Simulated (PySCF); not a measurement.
# C3H5FO3: a tour of settings, part 2 of 2

PySCF 2.14.0. Atoms count from 0. The steps go on from the part before.

### 5 Ultraviolet spectrum: PBE0/def2-SVPD

The job: settings as JSON, then the geometry in Å.

```
{"job": {"kind": "uv", "xc": "PBE0", "basis": "def2-SVPD", "nstates": 25, "ntriplets": 5, "tda": false, "scf": {"damp": 0.3}}, "charge": 0, "multiplicity": 1}
C     -1.763534     0.882142     0.039197
O     -0.477892     0.511765     0.515073
C      0.090118    -0.532641    -0.158016
F     -0.604016    -1.702031     0.066257
C      1.535121    -0.701336     0.340352
O      1.944486    -1.610605     0.993757
O      2.272087     0.323121    -0.077385
H     -2.473509     0.059697     0.155361
H     -2.073059     1.726579     0.649175
H     -1.714168     1.178175    -1.013765
H      0.085846    -0.392118    -1.256546
H      3.179718     0.256567     0.264643
```

With the program's defaults for keys left out, this is: TDDFT PBE0/def2-SVPD, vertical, gas phase, core orbitals frozen in the response.

What it wrote:

```text
damping 0.30 in the first 6 cycles
final grid: 105712 points
cycle   1  E = -441.8608646640  dE =  1.166e+00  |g| = 1.062e+00  |ddm| = 4.390e+00
cycle   2  E = -441.8902574556  dE = -2.939e-02  |g| = 1.003e+00  |ddm| = 1.795e+00
cycle   3  E = -441.9057064264  dE = -1.545e-02  |g| = 9.479e-01  |ddm| = 1.683e+00
cycle   4  E = -441.8554917953  dE =  5.021e-02  |g| = 1.074e+00  |ddm| = 1.730e+00
cycle   5  E = -441.8351272871  dE =  2.036e-02  |g| = 1.122e+00  |ddm| = 1.880e+00
cycle   6  E = -440.7069237062  dE =  1.128e+00  |g| = 2.563e+00  |ddm| = 3.543e+00
cycle   7  E = -438.5102667599  dE =  2.197e+00  |g| = 4.153e+00  |ddm| = 7.071e+00
cycle   8  E = -441.9027088975  dE = -3.392e+00  |g| = 9.549e-01  |ddm| = 5.874e+00
cycle   9  E = -442.0132577004  dE = -1.105e-01  |g| = 5.661e-01  |ddm| = 1.199e+00
cycle  10  E = -442.0724911495  dE = -5.923e-02  |g| = 4.526e-02  |ddm| = 6.222e-01
cycle  11  E = -442.0727822620  dE = -2.911e-04  |g| = 2.617e-02  |ddm| = 6.750e-02
cycle  12  E = -442.0729143769  dE = -1.321e-04  |g| = 4.830e-03  |ddm| = 2.894e-02
cycle  13  E = -442.0729178263  dE = -3.449e-06  |g| = 1.641e-03  |ddm| = 5.666e-03
cycle  14  E = -442.0729182649  dE = -4.386e-07  |g| = 6.502e-04  |ddm| = 1.883e-03
cycle  15  E = -442.0729183421  dE = -7.723e-08  |g| = 1.655e-04  |ddm| = 8.270e-04
cycle  16  E = -442.0729183466  dE = -4.510e-09  |g| = 8.358e-05  |ddm| = 2.388e-04
cycle  17  E = -442.0729183480  dE = -1.337e-09  |g| = 1.245e-05  |ddm| = 1.008e-04
cycle  18  E = -442.0729183480  dE = -3.240e-11  |g| = 3.695e-06  |ddm| = 1.805e-05
converged SCF energy = -442.0729183480

Static polarisability (au): isotropic 50.722, principal 41.686 50.402 60.077

Singlet excitations
state   eV       nm        f      main configurations
  1   5.7412    216.0   0.00034   H->L 0.95
  2   7.0086    176.9   0.00374   H-1->L 0.97
  3   7.6071    163.0   0.04897   H->L+1 0.90
  4   8.0805    153.4   0.00128   H-3->L 0.87
  5   8.1853    151.5   0.00715   H-1->L+1 0.74, H-1->L+2 0.13
  6   8.3094    149.2   0.02767   H->L+2 0.53, H-2->L 0.22, H->L+3 0.10
  7   8.5118    145.7   0.03288   H-1->L+2 0.74, H-1->L+1 0.12
  8   8.7180    142.2   0.02303   H-2->L+1 0.60, H-2->L 0.15
  9   8.7586    141.6   0.08991   H-2->L 0.36, H-2->L+1 0.23, H->L+2 0.21
 10   8.8002    140.9   0.00804   H-4->L 0.76
 11   8.9767    138.1   0.01089   H->L+3 0.76
 12   9.1621    135.3   0.01835   H->L+4 0.84
 13   9.2182    134.5   0.03669   H-1->L+3 0.89
 14   9.3115    133.2   0.05283   H-1->L+4 0.74, H-1->L+5 0.14
 15   9.4138    131.7   0.00838   H-1->L+5 0.31, H->L+5 0.26, H-3->L+1 0.21
 16   9.4274    131.5   0.01520   H-3->L+1 0.53, H-1->L+5 0.26
 17   9.5035    130.5   0.03192   H->L+5 0.60, H-1->L+5 0.16, H-3->L+1 0.10
 18   9.6544    128.4   0.03979   H-5->L 0.65, H-6->L 0.19
 19   9.7431    127.3   0.02300   H-3->L+2 0.69, H-2->L+2 0.09, H-3->L+1 0.09
 20   9.7950    126.6   0.00448   H-2->L+2 0.70, H-2->L+3 0.11, H-3->L+2 0.11
 21  10.0238    123.7   0.00169   H->L+6 0.46, H-6->L 0.21, H-5->L 0.10
 22  10.0493    123.4   0.01063   H-6->L 0.41, H->L+6 0.29, H-5->L 0.15
 23  10.1601    122.0   0.04098   H-4->L+1 0.78
 24  10.2110    121.4   0.02745   H->L+7 0.66, H-1->L+6 0.09
 25  10.2447    121.0   0.00617   H-1->L+6 0.55, H->L+7 0.17, H-1->L+8 0.11

Triplet excitations (Tamm-Dancoff, eV): 5.1729 6.0824 6.7901 7.4224 7.7223
```

Wall time 47 s (1 thread of Arm Neoverse V2, shared host); peak memory 0.82 GiB.

Key values: HOMO -8.55 eV, LUMO -0.50 eV; lowest singlet 5.74 eV.

### 6 TDDFT and polarisability: HCTH407/pcJ-1

Settings changed since step 5:

```diff
@@ -1,2 +1,2 @@
-{"job": {"kind": "uv", "xc": "PBE0", "basis": "def2-SVPD", "nstates": 25, "ntriplets": 5, "tda": false, "scf": {"damp": 0.3}}, "charge": 0, "multiplicity": 1}
+{"job": {"kind": "uv", "xc": "HCTH407", "basis": "pcJ-1", "nstates": 12, "ntriplets": 0, "tda": false, "grid": 4}, "charge": 0, "multiplicity": 1}
 C     -1.763534     0.882142     0.039197
```

Level: TDDFT HCTH407/pcJ-1, vertical, gas phase, core orbitals frozen in the response.

What it wrote:

```text
coarse grid: 10704 points
cycle   1  E = -442.3975344821  dE =  1.102e+00  |g| = 1.276e+00  |ddm| = 2.892e+00
cycle   2  E = -441.2248906513  dE =  1.173e+00  |g| = 2.791e+00  |ddm| = 2.904e+00
cycle   3  E = -442.5995513673  dE = -1.375e+00  |g| = 6.317e-01  |ddm| = 2.372e+00
cycle   4  E = -442.6703412653  dE = -7.079e-02  |g| = 2.085e-01  |ddm| = 4.951e-01
cycle   5  E = -442.6773068714  dE = -6.966e-03  |g| = 6.057e-02  |ddm| = 1.458e-01
cycle   6  E = -442.6780684924  dE = -7.616e-04  |g| = 1.319e-02  |ddm| = 5.328e-02
cycle   7  E = -442.6780978469  dE = -2.935e-05  |g| = 5.240e-03  |ddm| = 1.133e-02
cycle   8  E = -442.6781020288  dE = -4.182e-06  |g| = 1.751e-03  |ddm| = 4.592e-03
final grid: 277984 points
cycle   9  E = -442.7594574732  dE = -3.861e-04  |g| = 1.596e-02  |ddm| = 3.509e-02
cycle  10  E = -442.7593766551  dE =  8.082e-05  |g| = 2.631e-02  |ddm| = 2.239e-02
cycle  11  E = -442.7594864964  dE = -1.098e-04  |g| = 4.006e-03  |ddm| = 1.718e-02
cycle  12  E = -442.7594881623  dE = -1.666e-06  |g| = 2.668e-03  |ddm| = 3.924e-03
cycle  13  E = -442.7594893799  dE = -1.218e-06  |g| = 8.728e-04  |ddm| = 1.901e-03
cycle  14  E = -442.7594895314  dE = -1.515e-07  |g| = 1.195e-04  |ddm| = 6.623e-04
cycle  15  E = -442.7594895335  dE = -2.057e-09  |g| = 5.417e-05  |ddm| = 8.836e-05
cycle  16  E = -442.7594895340  dE = -4.745e-10  |g| = 1.223e-05  |ddm| = 3.547e-05
converged SCF energy = -442.7594895340

Static polarisability (au): isotropic 43.858, principal 34.538 43.684 53.354

Singlet excitations
state   eV       nm        f      main configurations
  1   5.6312    220.2   0.00130   H->L 1.00
  2   5.8587    211.6   0.00239   H-1->L 1.00
  3   6.9612    178.1   0.05020   H->L+1 0.95
  4   6.9945    177.3   0.00165   H-3->L 0.98
  5   7.2749    170.4   0.00377   H-1->L+1 0.99
  6   7.4372    166.7   0.00666   H->L+2 0.96
  7   7.6706    161.6   0.00380   H-4->L 0.98
  8   7.8839    157.3   0.03010   H-1->L+2 0.97
  9   8.2181    150.9   0.01154   H->L+3 0.68, H-5->L 0.12, H-2->L 0.12
 10   8.2608    150.1   0.03160   H-5->L 0.38, H->L+3 0.29, H-2->L 0.16
 11   8.3545    148.4   0.01754   H-5->L 0.41, H-3->L+1 0.34, H-2->L 0.11
 12   8.4204    147.2   0.01028   H-2->L+1 0.55, H-3->L+1 0.38
```

Wall time 40 s (1 thread of Arm Neoverse V2, shared host); peak memory 0.75 GiB.

Key values: HOMO -6.83 eV, LUMO -1.41 eV; lowest singlet 5.63 eV.

### 7 Side by side: electronic excitations

Excitations and ground-state properties, with basis size and wall time:

```csv
run,lowest singlet (eV),brightest (eV),f,gap (eV),α (Å³),μ (D),functions,time
BP86/IGLO-II,5.54,8.31,0.070,5.33,6.88,3.10,184,29 s
PBE0/def2-SVPD,5.74,8.76,0.090,8.04,7.52,3.34,192,47 s
HCTH407/pcJ-1,5.63,6.96,0.050,5.41,6.50,3.07,239,40 s
```

### 8 Results

This closing draws on all 2 parts.

| quantity | value |
| --- | --- |
| shieldings of C, H, O (PBE0/aug-pcSseg-1, dichloromethane, a mean where the table joins atoms) | C4 12.8, C2 75.6, C0 127.0, H11 24.2, H10 25.5, H7 27.6, O5 -66.4, O6 129.8 ppm and more |
| lowest singlet (BP86/IGLO-II) | 5.54 eV (224 nm), f = 0.001 |
| brightest single state of those computed | state 10, 8.31 eV, f = 0.070 |
| lowest triplet | 5.00 eV |
| potential on the surface of density 0.002 e/bohr³, 1st and 99th percentile | -1.64 V and 2.73 V |
| range of the lowest singlet | 5.54 to 5.74 eV |
| property runs in this session | 5, of which 0 failed and 1 gave unsound results |

In words: Single values in the summary come from the first sound run of each kind (PBE0/aug-pcSseg-1; BP86/IGLO-II), which need not be the best level. At PBE0/aug-pcSseg-1: Shielding is most anisotropic at O5 (span 590 ppm, paramagnetic term -447 ppm). The lowest singlet, at 5.54 eV, is HOMO→LUMO 1.00 and is dark; of the 12 states computed, the strongest absorption comes from state 10 at 8.31 eV. The lowest triplet lies 0.53 eV below the lowest singlet (triplets in Tamm-Dancoff, singlets in full TDDFT). At BP86/IGLO-II, states above −ε(HOMO) (6.81 eV) lie where TDDFT describes them poorly and they hang on the basis; the brightest is among them. The basis of BP86/IGLO-II has no diffuse functions, so Rydberg states are missing and the high states are unreliable. At BP86/IGLO-II, counted by nearest atom on the grid, the HOMO lies on O5 66 %; O6 10 %, the LUMO on C4 43 %; O5 28 %. The lowest singlet runs from 5.54 eV (BP86/IGLO-II) to 5.74 eV (PBE0/def2-SVPD), while the orbital gap spans 5.33 to 8.04 eV. The lowest state need not be the same one in every run. The runs solved for a few states only, so the brightest column depends on that window.
